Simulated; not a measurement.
# B3Au: one candidate structure, part 2 of 3

Where does B3Au go from the start given, TiAl3 (D0_22) type (I4/mmm, No. 139)?

DFT PBE, scalar-relativistic, plane waves, PAW.

## Step 3: A loose first relaxation

Contents of input.yaml:

```yaml
crystal:
  lattice:
    - [-1.6201692648, 1.6201692648, 3.6190793966]
    - [1.6201692648, -1.6201692648, 3.6190793966]
    - [1.6201692648, 1.6201692648, -3.6190793966]
  atoms:
    - { symbol: B, position: [0.5, 0.5, 0.0] }
    - { symbol: B, position: [0.25, 0.75, 0.5] }
    - { symbol: B, position: [0.75, 0.25, 0.5] }
    - { symbol: Au, position: [0.0, 0.0, 0.0] }
basis:
  ecutwfc: 420
kpoints:
  mp_grid: { grid: [8, 8, 8] }
hamiltonian:
  xc: pbe
scf:
  occupations: { method: gaussian, width: 0.1 }
  lower_state_search: "off"
output:
  forces: true
  stress: true
  eigenvalues: true
relax:
  adjacent_minimum: "off"
  f_tol: 0.04
  max_steps: 70
  cell: { stress_tol: 0.4 }
```

Launch:

```sh
dft run input.yaml --threads 1 --pin off --max-ram 2560MiB --backend cpu --events-out ev --progress --plain --runs-dir out
```

What it wrote:

```text
Warning: RAYON_NUM_THREADS=1 ignored (pool sized by the plan → 1); use --threads N
Engine: dft, aarch64-unknown-linux-gnu
Pseudopotentials: kind: paw
Pseudopotential: B, paw, valence charge 3, recommended cutoff 420 eV (normal), B.paw
Pseudopotential: Au, paw, valence charge 19, recommended cutoff 420 eV (normal), Au.paw
Functional definition: PBE
  parameter kappa = 0.804
  parameter beta = 0.06672455060314922
  exchange = pbe_x(kappa = kappa, mu = beta*pi^2/3)
  correlation = pbe_c(beta = beta)
Crystal: 4 atoms, lattice volume = 38.000 Å³
Basis set: ecut = 420 eV, 769 PW (Γ), exchange–correlation on 60×60×60 points (8 copies of the dense FFT grid, shifted against one another)
Bands: 18, of which v1, the nominal top of the filled ones, is band 14 counted from 1 (13 counted from 0)
Symmetry: 16 space group operations
Space group: I4/mmm (ITA 139), of the structure as read, at distance tolerance 3.4e-5 Å
k-points: 59 of 512
Non-local potential: B, projectors of the file, l = 0: 2, l = 1: 2, l = 2: 1
Non-local potential: Au, projectors of the file, l = 0: 3, l = 1: 2, l = 2: 2, l = 3: 1
PAW form: soft (Blöchl's): semilocal exchange-correlation on the pseudo side does not see the compensation charge
PAW one-centre angular grid: B, 110 points (default); XC on 64 Gauss nodes
PAW one-centre angular grid: Au, 590 points (default); XC on 64 Gauss nodes
Initial density: superposition of atomic densities (neutral atoms: chi_scale 0, normalization atom), corrected by the library's trained network
Initial wavefunctions: pseudopotential atomic-orbital guess
Functional: x = pbe(κ = 0.804, μ = 0.2195149727645171), c = pbe(β = 0.06672455060314922)
SCF iter   1: F=—  HF=-13609.194502 eV  |F-HF|=—  |Δ(HF+E_count)|=         —  Δρ=1.13e-2  dr2=4.12e-2  ethr=1.77e-3  ⟨swp⟩=4.6  Hψ=4424  notcnv=0
preconditioner: auto → Kerker (q_TF=auto, 2.593 Å⁻¹)  [metal: Δε(μ)=0.088 eV  Ē_g=9.117 eV  σ=0.100 eV  W_gap=0.40  n_scr=10 (ndim 8)  ℏωp=26.9 eV  f_vac=0.000  D(μ)=1.08/eV (n_scr^D=10)]
SCF iter   2: F=—  HF=-13609.186423 eV  |F-HF|=—  |Δ(HF+E_count)|=   8.08e-3  Δρ=5.04e-3  dr2=6.79e-3  ethr=1.47e-4  ⟨swp⟩=1.0  Hψ=1534  notcnv=0
SCF iter   3: F=—  HF=-13609.184886 eV  |F-HF|=—  |Δ(HF+E_count)|=   1.54e-3  Δρ=1.72e-3  dr2=1.06e-3  ethr=2.43e-5  ⟨swp⟩=1.4  Hψ=1158  notcnv=0
SCF iter   4: F=—  HF=-13609.184558 eV  |F-HF|=—  |Δ(HF+E_count)|=   3.28e-4  Δρ=2.80e-4  dr2=3.73e-5  ethr=3.79e-6  ⟨swp⟩=2.4  Hψ=1632  notcnv=0
SCF iter   5: F=—  HF=-13609.184545 eV  |F-HF|=—  |Δ(HF+E_count)|=   1.31e-5  Δρ=7.09e-5  dr2=1.28e-6  ethr=1.33e-7  ⟨swp⟩=2.4  Hψ=1587  notcnv=0
SCF iter   6: F=-13609.184545 eV  HF=-13609.184545 eV  |F-HF|=4.48e-9  |Δ(HF+E_count)|=   4.34e-8  Δρ=1.24e-5  dr2=4.40e-8  ethr=3.57e-10  ⟨swp⟩=6.1  Hψ=4908  notcnv=0
SCF 1 converged in 6 iterations: F = -13609.184545 eV  dr2 = 4.40e-8
relax step   1: F+E_penalty+E_count = -13609.18454494 eV  Δ(F+E_penalty+E_count) = +0.000e0 eV  max|allowed force component| = 3.469e-17 eV/Å  Δτ_max = 0.0000 Å  P = +12.957 GPa  Ω = 38.000 Å³  (6 SCF iters, dr2 threshold 1.00e-7 eV, accepted)
Crystal: 4 atoms, lattice volume = 40.476 Å³
Basis set: ecut = 420 eV, 809 PW (Γ), exchange–correlation on 60×60×60 points (8 copies of the dense FFT grid, shifted against one another)
Initial density: handed on by an earlier stage of this run
Initial wavefunctions: those handed on with the density
iter 1 solved again at ethr=6.56e-4 eV; its pass at ethr=3.10e-3 eV (dr2=1.84e-1 eV) is discarded
SCF iter   1: F=—  HF=-13609.389619 eV  |F-HF|=—  |Δ(HF+E_count)|=         —  Δρ=1.63e-2  dr2=1.85e-1  ethr=6.56e-4  ⟨swp⟩=1.0  Hψ=6203  notcnv=0
preconditioner: auto → Kerker (q_TF=auto, 2.566 Å⁻¹)  [metal: Δε(μ)=0.020 eV  Ē_g=8.753 eV  σ=0.100 eV  W_gap=0.11  n_scr=10 (ndim 8)  ℏωp=26.1 eV  f_vac=0.000  D(μ)=1.47/eV (n_scr^D=10)]
SCF iter   2: F=—  HF=-13609.349166 eV  |F-HF|=—  |Δ(HF+E_count)|=   4.05e-2  Δρ=6.60e-3  dr2=2.32e-2  ethr=6.56e-4  ⟨swp⟩=2.6  Hψ=1709  notcnv=0
SCF iter   3: F=—  HF=-13609.343131 eV  |F-HF|=—  |Δ(HF+E_count)|=   6.04e-3  Δρ=2.64e-3  dr2=2.92e-3  ethr=8.27e-5  ⟨swp⟩=1.6  Hψ=1564  notcnv=0
SCF iter   4: F=—  HF=-13609.342253 eV  |F-HF|=—  |Δ(HF+E_count)|=   8.78e-4  Δρ=3.87e-4  dr2=6.68e-5  ethr=1.04e-5  ⟨swp⟩=2.5  Hψ=1970  notcnv=0
SCF iter   5: F=—  HF=-13609.342230 eV  |F-HF|=—  |Δ(HF+E_count)|=   2.31e-5  Δρ=9.02e-5  dr2=3.24e-6  ethr=2.39e-7  ⟨swp⟩=2.3  Hψ=1706  notcnv=0
SCF iter   6: F=-13609.342229 eV  HF=-13609.342229 eV  |F-HF|=7.24e-8  |Δ(HF+E_count)|=   3.58e-7  Δρ=1.92e-5  dr2=1.79e-7  ethr=1.43e-9  ⟨swp⟩=5.8  Hψ=4767  notcnv=0
SCF 2 converged in 6 iterations: F = -13609.342229 eV  dr2 = 1.79e-7
relax step   2: F+E_penalty+E_count = -13609.34222924 eV  Δ(F+E_penalty+E_count) = -1.577e-1 eV  max|allowed force component| = 2.082e-17 eV/Å  Δτ_max = 0.0000 Å  P = -0.052 GPa  Ω = 40.476 Å³  energy of the carried Pulay correction = -2.962e-3 eV  (6 SCF iters, dr2 threshold 4.00e-7 eV, accepted)
Crystal: 4 atoms, lattice volume = 40.949 Å³
Basis set: ecut = 420 eV, 795 PW (Γ), exchange–correlation on 60×60×60 points (8 copies of the dense FFT grid, shifted against one another)
iter 1 solved again at ethr=4.69e-5 eV; its pass at ethr=3.10e-3 eV (dr2=1.31e-2 eV) is discarded
SCF iter   1: F=—  HF=-13609.433399 eV  |F-HF|=—  |Δ(HF+E_count)|=         —  Δρ=7.59e-3  dr2=1.30e-2  ethr=4.69e-5  ⟨swp⟩=1.6  Hψ=6425  notcnv=0
preconditioner: auto → Kerker (q_TF=auto, 2.561 Å⁻¹)  [metal: Δε(μ)=0.035 eV  Ē_g=8.567 eV  σ=0.100 eV  W_gap=0.19  n_scr=10 (ndim 8)  ℏωp=26.0 eV  f_vac=0.000  D(μ)=1.49/eV (n_scr^D=10)]
SCF iter   2: F=—  HF=-13609.431346 eV  |F-HF|=—  |Δ(HF+E_count)|=   2.05e-3  Δρ=4.30e-3  dr2=4.07e-3  ethr=4.63e-5  ⟨swp⟩=1.0  Hψ=1062  notcnv=0
SCF iter   3: F=—  HF=-13609.430401 eV  |F-HF|=—  |Δ(HF+E_count)|=   9.44e-4  Δρ=7.39e-4  dr2=2.81e-4  ethr=1.45e-5  ⟨swp⟩=2.1  Hψ=1646  notcnv=0
SCF iter   4: F=—  HF=-13609.430331 eV  |F-HF|=—  |Δ(HF+E_count)|=   7.06e-5  Δρ=2.42e-4  dr2=1.56e-5  ethr=1.00e-6  ⟨swp⟩=2.6  Hψ=1616  notcnv=0
SCF iter   5: F=—  HF=-13609.430328 eV  |F-HF|=—  |Δ(HF+E_count)|=   2.99e-6  Δρ=3.91e-5  dr2=6.21e-7  ethr=5.56e-8  ⟨swp⟩=2.4  Hψ=1638  notcnv=0
SCF iter   6: F=-13609.430328 eV  HF=-13609.430328 eV  |F-HF|=6.02e-9  |Δ(HF+E_count)|=   3.31e-9  Δρ=1.10e-5  dr2=4.12e-8  ethr=1.43e-9  ⟨swp⟩=4.5  Hψ=3904  notcnv=0
SCF 3 converged in 6 iterations: F = -13609.430328 eV  dr2 = 4.12e-8
relax step   3: F+E_penalty+E_count = -13609.43032778 eV  Δ(F+E_penalty+E_count) = -8.810e-2 eV  max|allowed force component| = 8.674e-17 eV/Å  Δτ_max = 0.0000 Å  P = -2.785 GPa  Ω = 40.949 Å³  energy of the carried Pulay correction = -3.619e-3 eV  (6 SCF iters, dr2 threshold 4.00e-7 eV, accepted)
Crystal: 4 atoms, lattice volume = 40.360 Å³
Basis set: ecut = 420 eV, 779 PW (Γ), exchange–correlation on 60×60×60 points (8 copies of the dense FFT grid, shifted against one another)
iter 1 solved again at ethr=1.47e-4 eV; its pass at ethr=3.10e-3 eV (dr2=4.10e-2 eV) is discarded
SCF iter   1: F=—  HF=-13609.508837 eV  |F-HF|=—  |Δ(HF+E_count)|=         —  Δρ=1.02e-2  dr2=4.04e-2  ethr=1.47e-4  ⟨swp⟩=1.0  Hψ=6476  notcnv=0
preconditioner: auto → Kerker (q_TF=auto, 2.567 Å⁻¹)  [metal: Δε(μ)=0.036 eV  Ē_g=8.624 eV  σ=0.100 eV  W_gap=0.20  n_scr=14 (ndim 8)  ℏωp=26.1 eV  f_vac=0.000  D(μ)=1.95/eV (n_scr^D=14)]
SCF iter   2: F=—  HF=-13609.500061 eV  |F-HF|=—  |Δ(HF+E_count)|=   8.78e-3  Δρ=4.17e-3  dr2=3.86e-3  ethr=1.44e-4  ⟨swp⟩=2.4  Hψ=1547  notcnv=0
SCF iter   3: F=—  HF=-13609.499154 eV  |F-HF|=—  |Δ(HF+E_count)|=   9.06e-4  Δρ=1.38e-3  dr2=3.52e-4  ethr=1.38e-5  ⟨swp⟩=2.3  Hψ=1588  notcnv=0
SCF iter   4: F=—  HF=-13609.499089 eV  |F-HF|=—  |Δ(HF+E_count)|=   6.54e-5  Δρ=2.10e-4  dr2=1.59e-5  ethr=1.26e-6  ⟨swp⟩=2.6  Hψ=1896  notcnv=0
SCF iter   5: F=—  HF=-13609.499086 eV  |F-HF|=—  |Δ(HF+E_count)|=   3.01e-6  Δρ=4.85e-5  dr2=1.00e-6  ethr=5.69e-8  ⟨swp⟩=2.5  Hψ=1823  notcnv=0
SCF iter   6: F=-13609.499086 eV  HF=-13609.499086 eV  |F-HF|=9.96e-9  |Δ(HF+E_count)|=   1.71e-7  Δρ=1.04e-5  dr2=3.51e-8  ethr=1.43e-9  ⟨swp⟩=5.0  Hψ=4405  notcnv=0
SCF 4 converged in 6 iterations: F = -13609.499086 eV  dr2 = 3.51e-8
relax step   4: F+E_penalty+E_count = -13609.49908591 eV  Δ(F+E_penalty+E_count) = -6.876e-2 eV  max|allowed force component| = 4.510e-17 eV/Å  Δτ_max = 0.0000 Å  P = -1.172 GPa  Ω = 40.360 Å³  energy of the carried Pulay correction = -3.092e-3 eV  (6 SCF iters, dr2 threshold 4.00e-7 eV, accepted)
Crystal: 4 atoms, lattice volume = 39.697 Å³
Basis set: ecut = 420 eV, 771 PW (Γ), exchange–correlation on 60×60×60 points (8 copies of the dense FFT grid, shifted against one another)
iter 1 solved again at ethr=2.24e-4 eV; its pass at ethr=3.10e-3 eV (dr2=6.26e-2 eV) is discarded
SCF iter   1: F=—  HF=-13609.505349 eV  |F-HF|=—  |Δ(HF+E_count)|=         —  Δρ=1.16e-2  dr2=6.14e-2  ethr=2.24e-4  ⟨swp⟩=1.0  Hψ=6502  notcnv=0
preconditioner: auto → Kerker (q_TF=auto, 2.574 Å⁻¹)  [metal: Δε(μ)=0.013 eV  Ē_g=8.704 eV  σ=0.100 eV  W_gap=0.07  n_scr=14 (ndim 8)  ℏωp=26.4 eV  f_vac=0.000  D(μ)=2.73/eV (n_scr^D=34)]
SCF iter   2: F=—  HF=-13609.492483 eV  |F-HF|=—  |Δ(HF+E_count)|=   1.29e-2  Δρ=3.91e-3  dr2=4.12e-3  ethr=2.19e-4  ⟨swp⟩=2.6  Hψ=1619  notcnv=0
SCF iter   3: F=—  HF=-13609.491617 eV  |F-HF|=—  |Δ(HF+E_count)|=   8.66e-4  Δρ=1.71e-3  dr2=7.74e-4  ethr=1.47e-5  ⟨swp⟩=1.7  Hψ=1389  notcnv=0
SCF iter   4: F=—  HF=-13609.491438 eV  |F-HF|=—  |Δ(HF+E_count)|=   1.79e-4  Δρ=2.69e-4  dr2=3.26e-5  ethr=2.76e-6  ⟨swp⟩=2.8  Hψ=1913  notcnv=0
SCF iter   5: F=—  HF=-13609.491428 eV  |F-HF|=—  |Δ(HF+E_count)|=   9.30e-6  Δρ=6.46e-5  dr2=1.82e-6  ethr=1.16e-7  ⟨swp⟩=2.5  Hψ=1620  notcnv=0
SCF iter   6: F=-13609.491428 eV  HF=-13609.491428 eV  |F-HF|=1.12e-8  |Δ(HF+E_count)|=   2.46e-7  Δρ=1.29e-5  dr2=4.69e-8  ethr=1.43e-9  ⟨swp⟩=5.2  Hψ=4704  notcnv=0
SCF 5 converged in 6 iterations: F = -13609.491428 eV  dr2 = 4.69e-8
relax step   5: F+E_penalty+E_count = -13609.49142803 eV  Δ(F+E_penalty+E_count) = +7.658e-3 eV  max|allowed force component| = 1.301e-18 eV/Å  Δτ_max = 0.0000 Å  P = +2.231 GPa  Ω = 39.697 Å³  energy of the carried Pulay correction = -2.469e-3 eV  (6 SCF iters, dr2 threshold 4.00e-7 eV, rejected (line search))
Crystal: 4 atoms, lattice volume = 40.137 Å³
iter 1 solved again at ethr=8.01e-5 eV; its pass at ethr=3.10e-3 eV (dr2=2.24e-2 eV) is discarded
SCF iter   1: F=—  HF=-13609.514689 eV  |F-HF|=—  |Δ(HF+E_count)|=         —  Δρ=6.75e-3  dr2=2.25e-2  ethr=8.01e-5  ⟨swp⟩=1.0  Hψ=6399  notcnv=0
preconditioner: auto → Kerker (q_TF=auto, 2.569 Å⁻¹)  [metal: Δε(μ)=0.023 eV  Ē_g=8.749 eV  σ=0.100 eV  W_gap=0.13  n_scr=14 (ndim 8)  ℏωp=26.2 eV  f_vac=0.000  D(μ)=1.84/eV (n_scr^D=14)]
SCF iter   2: F=—  HF=-13609.509789 eV  |F-HF|=—  |Δ(HF+E_count)|=   4.90e-3  Δρ=2.32e-3  dr2=1.67e-3  ethr=8.01e-5  ⟨swp⟩=2.8  Hψ=1620  notcnv=0
SCF iter   3: F=—  HF=-13609.509411 eV  |F-HF|=—  |Δ(HF+E_count)|=   3.78e-4  Δρ=9.50e-4  dr2=2.42e-4  ethr=5.97e-6  ⟨swp⟩=2.1  Hψ=1613  notcnv=0
SCF iter   4: F=—  HF=-13609.509356 eV  |F-HF|=—  |Δ(HF+E_count)|=   5.53e-5  Δρ=1.39e-4  dr2=7.60e-6  ethr=8.65e-7  ⟨swp⟩=2.9  Hψ=1996  notcnv=0
SCF iter   5: F=—  HF=-13609.509339 eV  |F-HF|=—  |Δ(HF+E_count)|=   1.69e-5  Δρ=3.29e-5  dr2=5.10e-7  ethr=2.71e-8  ⟨swp⟩=2.5  Hψ=1636  notcnv=0
SCF iter   6: F=—  HF=-13609.509347 eV  |F-HF|=—  |Δ(HF+E_count)|=   8.05e-6  Δρ=7.00e-6  dr2=1.54e-8  ethr=1.82e-9  ⟨swp⟩=2.6  Hψ=1786  notcnv=0
SCF iter   7: F=-13609.509347 eV  HF=-13609.509347 eV  |F-HF|=1.94e-9  |Δ(HF+E_count)|=  2.29e-10  Δρ=2.18e-6  dr2=2.46e-9  ethr=9.14e-12  ⟨swp⟩=4.8  Hψ=3669  notcnv=0
SCF 6 converged in 7 iterations: F = -13609.509347 eV  dr2 = 2.46e-9
relax step   6: F+E_penalty+E_count = -13609.50934731 eV  Δ(F+E_penalty+E_count) = -1.026e-2 eV  max|allowed force component| = 2.429e-17 eV/Å  Δτ_max = 0.0000 Å  P = +0.070 GPa  Ω = 40.137 Å³  energy of the carried Pulay correction = -2.904e-3 eV  (7 SCF iters, accepted)
Crystal: 4 atoms, lattice volume = 40.155 Å³
iter 1 solved again at ethr=7.70e-7 eV; its pass at ethr=3.10e-3 eV (dr2=2.16e-4 eV) is discarded
SCF iter   1: F=—  HF=-13609.509754 eV  |F-HF|=—  |Δ(HF+E_count)|=         —  Δρ=6.91e-4  dr2=1.84e-4  ethr=7.70e-7  ⟨swp⟩=2.0  Hψ=5855  notcnv=0
preconditioner: auto → Kerker (q_TF=auto, 2.569 Å⁻¹)  [metal: Δε(μ)=0.027 eV  Ē_g=8.707 eV  σ=0.100 eV  W_gap=0.15  n_scr=14 (ndim 8)  ℏωp=26.2 eV  f_vac=0.000  D(μ)=1.95/eV (n_scr^D=14)]
SCF iter   2: F=—  HF=-13609.509715 eV  |F-HF|=—  |Δ(HF+E_count)|=   3.96e-5  Δρ=2.82e-4  dr2=2.08e-5  ethr=6.58e-7  ⟨swp⟩=2.6  Hψ=1614  notcnv=0
SCF iter   3: F=—  HF=-13609.509710 eV  |F-HF|=—  |Δ(HF+E_count)|=   4.65e-6  Δρ=1.04e-4  dr2=3.21e-6  ethr=7.44e-8  ⟨swp⟩=1.9  Hψ=1455  notcnv=0
SCF iter   4: F=-13609.509709 eV  HF=-13609.509709 eV  |F-HF|=1.07e-7  |Δ(HF+E_count)|=   8.06e-7  Δρ=1.89e-5  dr2=1.94e-7  ethr=1.43e-9  ⟨swp⟩=3.1  Hψ=4352  notcnv=0
SCF 7 converged in 4 iterations: F = -13609.509709 eV  dr2 = 1.94e-7
relax step   7: F+E_penalty+E_count = -13609.50970923 eV  Δ(F+E_penalty+E_count) = -3.619e-4 eV  max|allowed force component| = 7.980e-17 eV/Å  Δτ_max = 0.0000 Å  P = -0.059 GPa  Ω = 40.155 Å³  energy of the carried Pulay correction = -2.914e-3 eV  (4 SCF iters, dr2 threshold 4.00e-7 eV, accepted)
Initial wavefunctions: pseudopotential atomic-orbital guess (no wavefunctions were taken with the density)
iter 1 solved again at ethr=1.39e-7 eV; its pass at ethr=3.10e-3 eV (dr2=3.88e-5 eV) is discarded
SCF iter   1: F=—  HF=-13609.517963 eV  |F-HF|=—  |Δ(HF+E_count)|=         —  Δρ=1.59e-3  dr2=3.01e-5  ethr=1.39e-7  ⟨swp⟩=3.0  Hψ=7365  notcnv=0
preconditioner: auto → Kerker (q_TF=auto, 2.569 Å⁻¹)  [metal: Δε(μ)=0.025 eV  Ē_g=8.703 eV  σ=0.100 eV  W_gap=0.14  n_scr=14 (ndim 8)  ℏωp=26.2 eV  f_vac=0.000  D(μ)=1.98/eV (n_scr^D=14)]
SCF iter   2: F=—  HF=-13609.519291 eV  |F-HF|=—  |Δ(HF+E_count)|=   1.33e-3  Δρ=8.11e-4  dr2=7.98e-6  ethr=1.08e-7  ⟨swp⟩=1.0  Hψ=1062  notcnv=0
SCF iter   3: F=—  HF=-13609.519755 eV  |F-HF|=—  |Δ(HF+E_count)|=   4.64e-4  Δρ=1.71e-5  dr2=5.22e-8  ethr=2.85e-8  ⟨swp⟩=2.1  Hψ=1635  notcnv=0
SCF iter   4: F=—  HF=-13609.519746 eV  |F-HF|=—  |Δ(HF+E_count)|=   9.25e-6  Δρ=6.94e-6  dr2=9.03e-9  ethr=9.14e-12  ⟨swp⟩=5.3  Hψ=4302  notcnv=0
SCF iter   5: F=-13609.519746 eV  HF=-13609.519746 eV  |F-HF|=5.46e-12  |Δ(HF+E_count)|=   7.31e-9  Δρ=1.84e-6  dr2=8.35e-10  ethr=9.14e-12  ⟨swp⟩=4.2  Hψ=3586  notcnv=0
SCF 8 converged in 5 iterations: F = -13609.519746 eV  dr2 = 8.35e-10
relax step   8: F+E_penalty+E_count = -13609.51974567 eV  Δ(F+E_penalty+E_count) = -1.004e-2 eV  max|allowed force component| = 7.980e-17 eV/Å  Δτ_max = 0.0000 Å  P = +0.161 GPa  Ω = 40.155 Å³  stress off target by 2.96e-1 GPa  SCF on the basis re-selected at this cell (its energy is not comparable with the rows above)  (5 SCF iters)
basis re-selected at this cell: Δ(F+E_penalty+E_count) = -1.004e-2 eV, ΔP = +0.220 GPa vs the last step (what re-selecting the basis moved, of the pressure what is left beyond the Pulay correction that the steps carried, after the strain that the cell walked since its last selection, with what the two solves' SCF thresholds leave and, on support functions, any second-order correction that the steps lacked; it is no measure of the basis error at this ecutwfc). This SCF's stress stands 2.96e-1 GPa from its target on what of the cell is left free (relax.cell.stress_tol is 4.00e-1 GPa) and its largest allowed force component is 7.98e-17 eV/Å (relax.f_tol is 4.00e-2 eV/Å): within both
SCF converged after 5 iterations
Free energy (F): -13609.519746 eV
Harris-Foulkes:  -13609.519746 eV  (|F-HF|=5.46e-12)
Internal energy: -13609.509882 eV  (E = F + TS)
E sigma→0 (E₀):  -13609.514814 eV
Entropy (-TS):   -0.009863 eV (-2.466 meV/atom)
Fermi energy:    15.278587 eV
--- Per-component energies (eV) ---
  E_band       = -262.545819
  E_kinetic    = 727.646528
  E_local      = -2380.918178  (includes V_loc(G=0)·N_el)
  E_nonlocal   = 110.716526
  E_hartree    = 1014.908422
  E_xc         = -319.890548
  E_vxc        = -384.094951  (∫ρ·V_xc dr)
  E_paw        = -9939.675734  (= ΣΔE_a)
  E_vpaw       = -365.714907  (= ΣTr[D̂ρ^β])
  E_aug_tail   = 0.001449  (compensation charges beyond the density's cutoff)
  E_ewald      = -2822.298347
  E_smearing   = -0.009863  (= −TS)
  E_closure    = -0.000000  (closes the sum)
  Σ components = -13609.519746   (vs F -13609.519746, Δ=0.00e0)
--- Forces (eV/Å), atoms counted from 1 ---
  atom   1  B      0.00000000    -0.00000000    -0.00000000
  atom   2  B     -0.00000000    -0.00000000    -0.00000000
  atom   3  B      0.00000000     0.00000000     0.00000000
  atom   4  Au     0.00000000     0.00000000     0.00000000
  max |Σ_I F_I| component: 1.39e-17 eV/Å
--- Stress (GPa, compression-positive) ---
        0.295655      -0.000000       0.000000
       -0.000000       0.295655      -0.000000
        0.000000       0.000000      -0.107736
  P = ⅓ Tr σ = 0.1612 GPa (1.612 kbar)
--- Band table (eV; the first three rows and the last of 59) ---
  k-point 0: bands = ["-92.1535", "-43.6033", "-43.5674", "-43.5674", "0.9672", "7.5185", "7.7907", "7.7907", "8.3566", "9.5130", "12.0142", "13.8782", "14.6373", "14.6373", "16.6916", "16.7137", "16.7137", "17.8988"]
  k-point 1: bands = ["-92.1535", "-43.6033", "-43.5689", "-43.5687", "1.3334", "7.4441", "7.6072", "7.6581", "8.4814", "9.0201", "12.7026", "13.9942", "14.1707", "14.2692", "14.5620", "17.2453", "17.7889", "18.1778"]
  k-point 2: bands = ["-92.1534", "-43.6033", "-43.5723", "-43.5718", "2.3881", "6.7689", "7.5826", "7.8955", "7.9400", "8.8478", "12.2222", "12.9532", "13.7384", "14.4534", "14.5943", "14.9856", "18.6200", "18.8129"]
  k-point 58: bands = ["-92.1535", "-43.6063", "-43.5682", "-43.5682", "3.9320", "4.4266", "7.0008", "9.2731", "9.2731", "9.6443", "9.6628", "10.7594", "10.7594", "16.0890", "16.2553", "18.2122", "19.5469", "19.5469"]
--- Relaxed structure (7 steps of the walk, 6 accepted, 1 SCFs on fresh bases) ---
  F+E_penalty+E_count = -13609.51974567 eV   max|allowed force component| = 7.980e-17 eV/Å   (the final SCF, on the basis selected at the relaxed cell)
  cell:  # Å, volume = 40.1546 Å³
    - [-1.7654634170090964, 1.765463417009096, 3.220753868383055]
    - [1.7654634170090964, -1.765463417009096, 3.220753868383055]
    - [1.7654634170090964, 1.765463417009096, -3.220753868383055]
  atoms:
    - { symbol: B, position: [0.5, 0.5, -6.517118954583767e-35] }
    - { symbol: B, position: [0.24999999999999997, 0.75, 0.49999999999999994] }
    - { symbol: B, position: [0.7500000000000001, 0.24999999999999997, 0.5000000000000001] }
    - { symbol: Au, position: [1.1230788140631853e-34, 1.064455344522078e-34, -1.0511594389994567e-34] }
```

It took 20 s on 1 thread of Arm Neoverse V2, shared host; peak memory 0.34 GiB.

The steps of the relaxation:

```
step  energy from step 1 (eV/cell)  largest force component (eV/Å)  pressure (GPa)  volume (Å³)
   1                        0.0000                          0.0000           12.96        38.00
   2                       -0.1577                          0.0000           -0.05        40.48
   3                       -0.2458                          0.0000           -2.79        40.95
   4                       -0.3145                          0.0000           -1.17        40.36
   5                       -0.3069                          0.0000            2.23        39.70
   6                       -0.3248                          0.0000            0.07        40.14
   7                       -0.3252                          0.0000           -0.06        40.15
   8                       -0.3352                          0.0000            0.16        40.15
```

Step 1 is the start. Step 8 repeats the geometry before it on a plane-wave basis chosen anew for that cell, so its energy need not be comparable with the rows above. Step 5 was tried and not accepted.

Lengths and angles in the start's conventional setting:

|  | before | after | change |
| --- | --- | --- | --- |
| a (Å) | 3.240 | 3.531 | +9.0 % |
| b (Å) | 3.240 | 3.531 | +9.0 % |
| c (Å) | 7.238 | 6.442 | -11.0 % |
| volume (Å³/atom) | 9.50 | 10.04 | +5.7 % |
| shortest distance (Å) | 2.291 | 2.390 | +4.3 % |
| space group (0.01 Å) | I4/mmm | I4/mmm | same |

Forces and stress were held to the start's 16 operations: a distortion of lower symmetry was not tested.

[end of part 2 of 3]
